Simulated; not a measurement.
# C3H5Al: geometry optimisation

What geometry does C3H5Al take? Aim: a geometry optimisation, for C3H5Al, run from a script.

All numbers are computed with an electronic-structure code through its Python package. Level of theory: PBE0/6-31G*.

### 1 The structure

Bond lengths: Al1–C2 1.904 Å, C2–C3 1.425 Å, C2–C4 1.385 Å, C3–C4 1.309 Å, Al1–H5 1.614 Å, Al1–H6 1.653 Å, C3–H7 1.138 Å, C4–H8 1.108 Å, C4–H9 1.119 Å. Angles (14 of 15 angles, heavy atoms first): Al1–C2–C3 150.0°, Al1–C2–C4 154.5°, C3–C2–C4 55.5°, C2–C3–C4 60.7°, C2–C4–C3 63.8°, C2–Al1–H5 123.0°, C2–Al1–H6 121.1°, C2–C3–H7 150.4°, C4–C3–H7 148.7°, C2–C4–H8 113.9°, C2–C4–H9 113.0°, C3–C4–H8 117.8°, C3–C4–H9 116.8°, H5–Al1–H6 116.0°.

No structure file is read: the coordinates are typed or built in the script.

### 2 The script

opt.py

```python
import itertools

import dft
from ase.data import atomic_numbers, covalent_radii
import numpy as np

GEOMETRY = """
Al   -0.73480    1.61780   -0.61370
C     0.05850   -0.01000   -0.02600
C     1.18700   -0.87690    0.04660
C     0.07040   -1.22770    0.63290
H     0.06710    2.72640   -1.46990
H    -2.31780    1.96200   -0.28690
H     2.28680   -1.08820   -0.15570
H     0.01740   -1.14150    1.73610
H    -0.54620   -2.00820    0.11940
"""


def main() -> None:
    geometry = dft.Crystal.molecule()
    for line in GEOMETRY.strip().splitlines():
        symbol, *xyz = line.split()
        geometry = geometry.atom(symbol, [float(v) for v in xyz])

    setup = geometry.calculation()
    setup = setup.basis(gaussian="6-31G*")
    setup = setup.functional("PBE0").scf(lower_state_search="off")
    symbols = [site.symbol for site in geometry.cartesian_sites]
    start = np.array([site.position_ang for site in geometry.cartesian_sites], dtype=float)
    def progress(event):
        if event["event"] == "relax_step":
            row = event["data"]
            print(f"step {row['step']:3d}  E = {row['lagrangian_ev']:.6f} eV  largest force component {row['allowed_force_max_ev_ang']:.4f} eV/A")


    r = setup.relax(force_tolerance=0.01).session().plan().execute(on_event=progress).report
    end = np.array(r["positions_ang"])

    print("reference energy %16.6f eV" % r["reference_energy_ev"])
    print("total energy     %16.6f eV" % r["free_energy_ev"])
    print("occupied orbitals outside the frozen core (up, down):", r["n_occupied"], " frozen:", r["n_frozen"], " virtual:", r["n_virtual"])

    radius = [covalent_radii[atomic_numbers[s]] for s in symbols]
    span = lambda where, i, j: np.linalg.norm(where[i] - where[j])
    bonded = [(i, j) for i, j in itertools.combinations(range(len(symbols)), 2) if min(span(start, i, j), span(end, i, j)) < 1.2 * (radius[i] + radius[j])]
    print("pair        before    after (A)")
    for i, j in bonded:
        print(f"{symbols[i]}{i}-{symbols[j]}{j}".ljust(10), f"{span(start, i, j):8.4f} {span(end, i, j):8.4f}")


if __name__ == "__main__":
    main()
```

### 3 The run

Launch:

```bash
> python opt.py
```

The log of the run:

```text
step   1  E = -9777.345689 eV  largest force component 7.1560 eV/A
step   2  E = -9778.721191 eV  largest force component 2.9565 eV/A
step   3  E = -9778.936664 eV  largest force component 0.8422 eV/A
step   4  E = -9778.953915 eV  largest force component 0.2443 eV/A
step   5  E = -9778.955798 eV  largest force component 0.0714 eV/A
step   6  E = -9778.956175 eV  largest force component 0.0318 eV/A
step   7  E = -9778.956379 eV  largest force component 0.0238 eV/A
step   8  E = -9778.956468 eV  largest force component 0.0211 eV/A
step   9  E = -9778.956467 eV  largest force component 0.0199 eV/A
step  10  E = -9778.956501 eV  largest force component 0.0150 eV/A
step  11  E = -9778.956552 eV  largest force component 0.0156 eV/A
step  12  E = -9778.956538 eV  largest force component 0.0230 eV/A
step  13  E = -9778.956562 eV  largest force component 0.0037 eV/A
reference energy     -9778.956593 eV
total energy         -9778.956593 eV
occupied orbitals outside the frozen core (up, down): [18, 18]  frozen: 0  virtual: [56, 56]
pair        before    after (A)
Al0-C1       1.9038   1.9222
Al0-H4       1.6140   1.5931
Al0-H5       1.6526   1.5913
C1-C2        1.4249   1.3119
C1-C3        1.3846   1.5386
C2-C3        1.3090   1.4733
C2-H6        1.1380   1.0819
C3-H7        1.1078   1.0934
C3-H8        1.1194   1.0934
```

Wall time 25 s (1 thread of Arm Neoverse V2, shared host); peak memory 0.19 GiB.

### 4 Size and end state of the run

The report of the run holds:

```csv
item,value
SCF cycles in all,94
orbitals,74
total energy (eV),-9778.95659
```

### 5 Path of the relaxation

Step by step:

```csv
step,E - E(step 1) (eV),largest force component (eV/Å)
1,0.0000,7.1560
2,-1.3755,2.9565
3,-1.5910,0.8422
4,-1.6082,0.2443
5,-1.6101,0.0714
6,-1.6105,0.0318
7,-1.6107,0.0238
8,-1.6108,0.0211
9,-1.6108,0.0199
10,-1.6108,0.0150
11,-1.6109,0.0156
12,-1.6108,0.0230
13,-1.6109,0.0037
```

Step 1 is the start. Steps 9, 12 were tried and not accepted.

Before: Bond lengths: Al1–C2 1.904 Å, C2–C3 1.425 Å, C2–C4 1.385 Å, C3–C4 1.309 Å, Al1–H5 1.614 Å, Al1–H6 1.653 Å, C3–H7 1.138 Å, C4–H8 1.108 Å, C4–H9 1.119 Å. Angles (14 of 15 angles, heavy atoms first): Al1–C2–C3 150.0°, Al1–C2–C4 154.5°, C3–C2–C4 55.5°, C2–C3–C4 60.7°, C2–C4–C3 63.8°, C2–Al1–H5 123.0°, C2–Al1–H6 121.1°, C2–C3–H7 150.4°, C4–C3–H7 148.7°, C2–C4–H8 113.9°, C2–C4–H9 113.0°, C3–C4–H8 117.8°, C3–C4–H9 116.8°, H5–Al1–H6 116.0°.

After: Bond lengths: Al1–C2 1.922 Å, C2–C3 1.312 Å, C2–C4 1.539 Å, C3–C4 1.473 Å, Al1–H5 1.593 Å, Al1–H6 1.591 Å, C3–H7 1.082 Å, C4–H8 1.093 Å, C4–H9 1.093 Å. Angles (14 of 15 angles, heavy atoms first): Al1–C2–C3 149.2°, Al1–C2–C4 149.1°, C3–C2–C4 61.6°, C2–C3–C4 66.8°, C2–C4–C3 51.6°, C2–Al1–H5 118.7°, C2–Al1–H6 119.8°, C2–C3–H7 147.4°, C4–C3–H7 145.8°, C2–C4–H8 119.4°, C2–C4–H9 119.3°, C3–C4–H8 120.1°, C3–C4–H9 120.1°, H5–Al1–H6 121.4°.

### 6 Outcome

| quantity | value |
| --- | --- |
| total energy | -9778.9566 eV |
| dipole moment | 0.81 D |
| moves of the relaxation | 10 |
| energy gained | 1.611 eV |
| last largest force component | 0.0037 eV/Å |

**Reading.** The relaxation took 10 moves; the largest shift is 0.243 Å, of atom 7 (H). The end point is the stationary point reached from this start; no frequency run checks that it is a minimum, and the basis set is modest.
